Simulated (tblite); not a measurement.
# CH4F2Ge (SMILES F[CH2][GeH2][F]): levels of theory compared

We compute a comparison of 3 runs (GFN2-xTB, IPEA1-xTB, GFN1-xTB) of CH4F2Ge. 

The results are computed with tblite 0.8.0.

14 further runs of the same task are left out: 14 set aside as unsound or not needed.

### Step 1. The structure to begin with

CH4F2Ge: 8 atoms, total charge 0, spin state singlet. SMILES: `F[CH2][GeH2][F]`. The C2–H6 distance was set to 1.421 Å, away from the relaxed value.

Bond lengths: F1–C2 1.376 Å, C2–Ge3 1.998 Å, Ge3–F4 1.747 Å, C2–H5 1.091 Å, Ge3–H7 1.505 Å, Ge3–H8 1.498 Å. Angles: F1–C2–Ge3 107.9°, C2–Ge3–F4 104.0°, F1–C2–H5 107.0°, Ge3–C2–H5 113.6°, C2–Ge3–H7 116.6°, C2–Ge3–H8 113.7°, F4–Ge3–H7 101.7°, F4–Ge3–H8 103.0°, H7–Ge3–H8 115.2°. A long bond or contact: C2–H6 1.421 Å.

### Step 2. Energy and forces at GFN2-xTB (run 1)

File geom.xyz:

```xyz
8

F     -1.569487     1.168652     0.420513
C     -0.225787     0.961892     0.209763
Ge     0.160773    -0.966958     0.557453
F      0.355063    -1.653328    -1.037797
H      0.309363     1.642202     0.874483
H      0.047660     1.304340    -1.141870
H      1.488483    -1.285068     1.190783
H     -1.007747    -1.724868     1.109873
```

File job.py:

```python
import json
import numpy as np
from ase.io import read
from tblite.ase import TBLite
from ase.units import Hartree
from ase.units import Debye

system = read("geom.xyz")
start = system.get_positions()

system.calc = TBLite(method="GFN2-xTB", multiplicity=1, accuracy=0.1)
print(f"Energy: {system.get_potential_energy() / Hartree:.6f} Eh")
print(f"Dipole: {np.linalg.norm(system.get_dipole_moment()) / Debye:.4f} D")
print("Charges:", np.round(system.get_charges(), 4))
print("Forces (eV/angstrom):")
for a, F in zip(system, system.get_forces()):
    print(f"{a.symbol:<2} {F[0]:11.6f} {F[1]:11.6f} {F[2]:11.6f}")
json.dump(dict(energy=system.get_potential_energy(), forces=system.get_forces().tolist(), dipole=system.get_dipole_moment().tolist(), charges=system.get_charges().tolist(),
               symbols=system.get_chemical_symbols(), start=start.tolist(), final=system.positions.tolist()), open("results.json", "w"))
```

The run is started by

```
python job.py
```

What it wrote:

```text
------------------------------------------------------------
  cycle        total energy    energy error   density error
------------------------------------------------------------
      1     -15.49249323146  -1.5539115E+01   2.9639654E-01
      2     -15.54656180690  -5.4068575E-02   1.0271667E-01
      3     -15.55417069453  -7.6088876E-03   8.9860042E-02
      4     -15.56640796734  -1.2237273E-02   4.0719051E-02
      5     -15.56743618152  -1.0282142E-03   2.3616578E-02
      6     -15.56818266144  -7.4647992E-04   6.4417214E-03
      7     -15.56817636677   6.2946654E-06   3.8093666E-03
      8     -15.56820409193  -2.7725157E-05   4.9892173E-04
      9     -15.56820418585  -9.3920320E-08   1.1526035E-04
     10     -15.56820419656  -1.0712137E-08   5.0565716E-05
     11     -15.56820419866  -2.0927882E-09   6.6976403E-06
     12     -15.56820419866  -5.3681504E-12   1.4651114E-06
------------------------------------------------------------

 total:                                   0.007 sec
Energy: -15.568204 Eh
Dipole: 2.8456 D
Charges: [-0.2207  0.0685  0.2414 -0.2726  0.0673  0.0561  0.0216  0.0384]
Forces (eV/angstrom):
F     0.442739    0.013166   -0.259629
C     0.291452    0.649467   -2.845207
Ge    0.013839    0.119134   -0.242717
F     0.002772   -0.020056    0.031577
H     0.014367    0.085462   -0.330142
H    -0.744028   -0.865457    3.631606
H    -0.016980    0.020199    0.004427
H    -0.004161   -0.001915    0.010084
```

It took 1.2 s on 1 thread of Intel Xeon at 2.50GHz (Skylake/Cascade Lake), shared host; peak memory 0.087 GiB.

### Step 3. Energy and gradient at IPEA1-xTB (run 2)

File run.py:

```python
import json
import numpy as np
from ase import Atom, Atoms
from tblite.ase import TBLite
from ase.units import kcal, mol as mol_
from ase.units import Debye

system = Atoms([
    Atom("F", (-1.569487, 1.168652, 0.420513)),
    Atom("C", (-0.225787, 0.961892, 0.209763)),
    Atom("Ge", (0.160773, -0.966958, 0.557453)),
    Atom("F", (0.355063, -1.653328, -1.037797)),
    Atom("H", (0.309363, 1.642202, 0.874483)),
    Atom("H", (0.047660, 1.304340, -1.141870)),
    Atom("H", (1.488483, -1.285068, 1.190783)),
    Atom("H", (-1.007747, -1.724868, 1.109873)),
])
start = system.get_positions()

system.calc = TBLite(method="IPEA1-xTB", accuracy=0.1, spin_polarization=1.0, verbosity=0)
print(f"Potential energy: {system.get_potential_energy() / (kcal / mol_):.6f} kcal/mol")
print(f"Dipole: {np.linalg.norm(system.get_dipole_moment()) / Debye:.4f} D")
print("Charges:", np.round(system.get_charges(), 4))
print("Forces (eV/angstrom):")
for a, F in zip(system, system.get_forces()):
    print(f"{a.symbol:<2} {F[0]:11.6f} {F[1]:11.6f} {F[2]:11.6f}")
json.dump(dict(energy=system.get_potential_energy(), forces=system.get_forces().tolist(), dipole=system.get_dipole_moment().tolist(), charges=system.get_charges().tolist(),
               symbols=system.get_chemical_symbols(), start=start.tolist(), final=system.positions.tolist()), open("results.json", "w"))
```

The run is started by

```
python run.py
```

What it wrote:

```text
Potential energy: -11090.466559 kcal/mol
Dipole: 3.5446 D
Charges: [-0.1451  0.1059 -0.0711 -0.1969  0.0966  0.0938  0.0573  0.0595]
Forces (eV/angstrom):
F     0.478602   -0.087068   -0.371775
C     0.556623    0.233016   -4.353896
Ge   -0.146460    0.786584    0.535526
F     0.043047   -0.248179   -0.813659
H     0.227844    0.307029   -0.321266
H    -1.057527   -1.292235    5.390023
H    -0.577278    0.091999   -0.059394
H     0.475149    0.208854   -0.005560
```

Run time: 0.51 s. Hardware: 1 thread of Intel Xeon at 2.50GHz (Skylake/Cascade Lake), shared host.

### Step 4. Energy and gradient at GFN1-xTB (run 3)

File job.py:

```python
import json
import numpy as np
from tblite.interface import Calculator

symbols = ["F", "C", "Ge", "F", "H", "H", "H", "H"]
numbers = np.array([9, 6, 32, 9, 1, 1, 1, 1])
positions = np.array([  # bohr
    [-2.965901, 2.208432, 0.794654],
    [-0.426676, 1.817712, 0.396395],
    [0.303817, -1.827286, 1.053433],
    [0.670972, -3.124337, -1.961152],
    [0.584611, 3.103312, 1.652533],
    [0.090064, 2.464845, -2.157822],
    [2.812825, -2.428427, 2.250254],
    [-1.904366, -3.259528, 2.097356],
])

tb = Calculator("GFN1-xTB", numbers, positions, charge=0, uhf=0)
tb.set("accuracy", 0.1)
tb.add("spin-polarization", 1.0)
res = tb.singlepoint()

print(f"total energy: {res.get('energy') * 2625.4996:.8f} kJ/mol")
eps = np.atleast_2d(res.get("orbital-energies")) * 27.211386
occ = np.atleast_2d(res.get("orbital-occupations"))
filled = occ.sum(axis=0) if eps.shape[0] == 1 else occ[0]
homo = np.nonzero(filled > 0.5)[0].max()
print("  MO   occupation   energy/eV")
for i in range(max(0, homo - 4), min(eps.shape[1], homo + 5)):
    print(f"{i + 1:4d} {filled[i]:10.4f} {eps[0, i]:12.4f}")
mu = res.get("dipole") * 2.541746
print(f"|mu|: {np.linalg.norm(mu):.4f} D, components " + " ".join(f"{c:.4f}" for c in mu))
q = res.get("charges")
g = res.get("gradient")
print("atom     charge      dE/dx        dE/dy        dE/dz   (Eh/bohr)")
for i, s in enumerate(symbols):
    print(f"{s:<2}{i + 1:<3} {q[i]:9.4f} {g[i, 0]:12.7f} {g[i, 1]:12.7f} {g[i, 2]:12.7f}")
print(f"gradient norm {np.linalg.norm(g):.6f} Eh/bohr")
out = {k: np.asarray(res.get(k)).tolist() for k in ("energy", "gradient", "charges", "dipole", "orbital-energies", "orbital-occupations")}
out.update(symbols=symbols, positions=(positions * 0.529177210903).tolist())
json.dump(out, open("results.json", "w"))
```

The run is started by

```
python job.py
```

What it wrote:

```text
------------------------------------------------------------
  cycle        total energy    energy error   density error
------------------------------------------------------------
      1     -15.86732606749  -1.5913248E+01   3.2225145E-01
      2     -16.07435027952  -2.0702421E-01   1.8673188E-01
      3     -16.10668308559  -3.2332806E-02   1.4446073E-01
      4     -16.19422338146  -8.7540296E-02   2.5763186E-02
      5     -16.19502338392  -8.0000246E-04   6.8129143E-03
      6     -16.19514633393  -1.2295001E-04   2.7720992E-03
      7     -16.19513891915   7.4147875E-06   2.1864058E-03
      8     -16.19517818962  -3.9270476E-05   1.9968154E-04
      9     -16.19517845857  -2.6895293E-07   1.1350900E-04
     10     -16.19517855039  -9.1815391E-08   3.4363639E-06
     11     -16.19517855023   1.6038726E-10   5.8509300E-06
     12     -16.19517855046  -2.3276314E-10   3.2599657E-07
------------------------------------------------------------

 total:                                   0.011 sec
total energy: -42520.43480617 kJ/mol
  MO   occupation   energy/eV
   9     1.0000     -14.1699
  10     1.0000     -13.9469
  11     1.0000     -13.5744
  12     1.0000     -13.1741
  13     1.0000     -12.5045
  14     0.0000      -6.8431
  15     0.0000      -6.1741
  16     0.0000      -5.5385
  17     0.0000      -5.2214
|mu|: 3.0068 D, components 1.5210 1.2677 2.2628
atom     charge      dE/dx        dE/dy        dE/dz   (Eh/bohr)
F 1     -0.2537   -0.0122523   -0.0004955    0.0053026
C 2      0.1529   -0.0016386   -0.0029998    0.0601776
Ge3      0.3850   -0.0001462   -0.0027429    0.0001033
F 4     -0.3304   -0.0002065   -0.0009671    0.0018228
H 5      0.0400   -0.0022448   -0.0041502    0.0057660
H 6      0.0450    0.0147709    0.0171548   -0.0754288
H 7     -0.0279    0.0079057   -0.0021497    0.0014759
H 8     -0.0108   -0.0061882   -0.0036495    0.0007805
gradient norm 0.101007 Eh/bohr
```

It took 0.27 s on 1 thread of Intel Xeon at 2.50GHz (Skylake/Cascade Lake), shared host.

### Step 5. The series

```csv
run,level,spin polarization,energy (Eh),dipole moment (D),largest force (eV/Å),wall time
1,GFN2-xTB,–,-15.568204,2.85,3.807,1.2 s
2,IPEA1-xTB,1,-17.673783,3.54,5.643,0.51 s
3,GFN1-xTB,1,-16.195179,3.01,4.050,0.27 s
```

### Step 6. Results

| quantity | value |
| --- | --- |
| run 3: total energy | -16.19518 Eh |
| run 3: dipole moment | 3.01 D |
| run 3: HOMO energy | -12.50 eV |
| run 3: LUMO energy | -6.84 eV |
| run 3: HOMO–LUMO gap | 5.66 eV |
| run 3: largest force on an atom | 4.050 eV/Å |

The dipole moment (its size) runs from 2.85 D (GFN2-xTB) to 3.54 D (IPEA1-xTB). Force-field and semi-empirical energies have zeros of their own, so their totals don't compare. All runs together took 1.9 s, the longest 1.2 s.
